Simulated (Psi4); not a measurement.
# SnO (tin(ii) oxide) at B3LYP/def2-SVP (core potential, sweep point 5)

What is the vertical singlet–triplet gap of SnO (tin(ii) oxide) at B3LYP/def2-SVP (core potential, sweep point 5)? 

The results are computed with Psi4 1.11.

4 further runs of the same task are left out: 4 set aside as unsound or not needed.

### 1 The structure to begin with

SnO: 2 atoms, total charge 0, spin state singlet. As SMILES, `[O]=[Sn]`. The shape comes from GFN2-xTB, which is rough for such elements, and wasn't checked as a minimum.

Bond lengths: O1–Sn2 1.804 Å.

### 2 The energy at B3LYP/def2-SVP (core potential, sweep point 5)

input.dat reads:

```
memory 1600 mb

molecule m {
  0 1
  O      0.000000     0.000000     0.000000
  Sn     0.000000     0.000000     1.803580
  symmetry c1
}

set {
  basis                def2-SVP
  puream               true
  scf_type             pk
  dft_radial_points    75
  dft_spherical_points 302
}

E, wfn = energy('b3lyp', return_wfn=True)
print_variables()
```

Command:

```bash
$ psi4 input.dat output.dat -n 1
```

output.dat:

```text
[...]
    !!!  WARNING: ECP capability is in beta. Please check occupations closely.  !!!
[...]
  Running in c1 symmetry.
[...]
  Nuclear repulsion =   51.639067342685109
[...]
  Multiplicity = 1
[...]
  Nalpha       = 15
  Nbeta        = 15
[...]
    Number of basis functions: 40
[...]
   @RKS iter   1:  -289.03197166132958   -1.18393e+00   2.50061e-02 DIIS/ADIIS
[...]
   @RKS iter   9:  -289.51560235241107   -1.03825e-07   6.61312e-07 DIIS
[...]
    Orbital Energies [Eh]
    ---------------------
    Doubly Occupied:
       1A    -19.098791     2A     -5.107604     3A     -3.451540
       4A     -3.451540     5A     -3.441669     6A     -1.052089
       7A     -1.034917     8A     -1.034917     9A     -1.027127
      10A     -1.027127    11A     -0.839291    12A     -0.425924
      13A     -0.280125    14A     -0.280125    15A     -0.270218
[...]
  @RKS Final Energy:  -289.51560235241107
   => Energetics <=
    Nuclear Repulsion Energy =             51.6390673426851095
    One-Electron Energy =                -583.3258736974480598
    Two-Electron Energy =                 263.8142575087452428
    DFT Exchange-Correlation Energy =     -21.6430535063934144
    Empirical Dispersion Energy =           0.0000000000000000
    VV10 Nonlocal Energy =                  0.0000000000000000
    Total Energy =                       -289.5156023524110651
[...]
 Multipole Moments:
 ------------------------------------------------------------------------------------
     Multipole            Electronic (a.u.)      Nuclear  (a.u.)        Total (a.u.)
 ------------------------------------------------------------------------------------
 L = 1.  Multiply by 2.5417464519 to convert [e a0] to [Debye]
 Dipole X            :          0.0000001            0.0000000            0.0000001
 Dipole Y            :         -0.0000000            0.0000000           -0.0000000
 Dipole Z            :         16.6792343          -15.2317011            1.4475332
 Magnitude           :                                                    1.4475332
[...]
```

It took 2.4 s on 1 thread of AMD EPYC 7B13 (Zen 3), shared host; peak memory 0.24 GiB.

### 3 The triplet

input.in reads:

```
memory 1600 MB

molecule {
  0 3
  O      0.000000     0.000000     0.000000
  Sn     0.000000     0.000000     1.803580
  symmetry c1
}

set basis def2-SVP
set reference uks
set puream true
set scf_type pk
set dft_radial_points 75
set dft_spherical_points 302
set maxiter 150

energy("b3lyp")
```

Command:

```bash
$ psi4 -i input.in -o input.out -n 1
```

input.out:

```text
[...]
    !!!  WARNING: ECP capability is in beta. Please check occupations closely.  !!!
[...]
  Running in c1 symmetry.
[...]
  Nuclear repulsion =   51.639067342685109
[...]
  Multiplicity = 3
[...]
  Nalpha       = 16
  Nbeta        = 14
[...]
    Number of basis functions: 40
[...]
   @UKS iter   1:  -288.96656095063707   -1.11852e+00   2.30326e-02 ADIIS/DIIS
[...]
   @UKS iter  12:  -289.39988825258075   -1.62089e-09   1.31732e-07 DIIS
[...]
   @S^2 Observed:                2.008738645E+00
[...]
    Orbital Energies [Eh]
    ---------------------
    Alpha Occupied:
       1A    -19.156386     2A     -5.122118     3A     -3.466275
       4A     -3.465574     5A     -3.456260     6A     -1.085301
       7A     -1.049922     8A     -1.041272     9A     -1.041111
      10A     -1.040795    11A     -0.902694    12A     -0.479971
      13A     -0.343758    14A     -0.338323    15A     -0.331431
      16A     -0.151684
    Alpha Virtual:
      17A     -0.100976    18A      0.005272    19A      0.134163
      20A      0.221107    21A      0.221108    22A      0.282762
      23A      0.317371    24A      0.319667    25A      0.376636
[...]
  @UKS Final Energy:  -289.39988825258075
   => Energetics <=
    Nuclear Repulsion Energy =             51.6390673426851095
    One-Electron Energy =                -582.5554340035168934
    Two-Electron Energy =                 263.1531700923127914
    DFT Exchange-Correlation Energy =     -21.6366916840618408
    Empirical Dispersion Energy =           0.0000000000000000
    VV10 Nonlocal Energy =                  0.0000000000000000
    Total Energy =                       -289.3998882525807517
[...]
 Multipole Moments:
 ------------------------------------------------------------------------------------
     Multipole            Electronic (a.u.)      Nuclear  (a.u.)        Total (a.u.)
 ------------------------------------------------------------------------------------
 L = 1.  Multiply by 2.5417464519 to convert [e a0] to [Debye]
 Dipole X            :          0.0000063            0.0000000            0.0000063
 Dipole Y            :         -0.0000024            0.0000000           -0.0000024
 Dipole Z            :         16.3038463          -15.2317011            1.0721453
 Magnitude           :                                                    1.0721453
[...]
```

It took 3.3 s on 1 thread of AMD EPYC 7B13 (Zen 3), shared host; peak memory 0.24 GiB.

### 4 Summary of results

Level: B3LYP/def2-SVP (core potential, sweep point 5).

```
                                        quantity          value
                           singlet: total energy  -289.51560 Eh
                          singlet: dipole moment         3.68 D
                            singlet: HOMO energy       -7.35 eV
                            singlet: LUMO energy       -2.25 eV
                          singlet: HOMO–LUMO gap        5.10 eV
                           triplet: total energy  -289.39989 Eh
                          triplet: dipole moment         2.73 D
     triplet: HOMO energy (highest over α and β)       -4.13 eV
                                   triplet: ⟨S²⟩          2.009
vertical energy of the triplet above the singlet       3.149 eV
```

In words: At this shape the triplet lies 3.15 eV (304 kJ/mol) above the singlet.
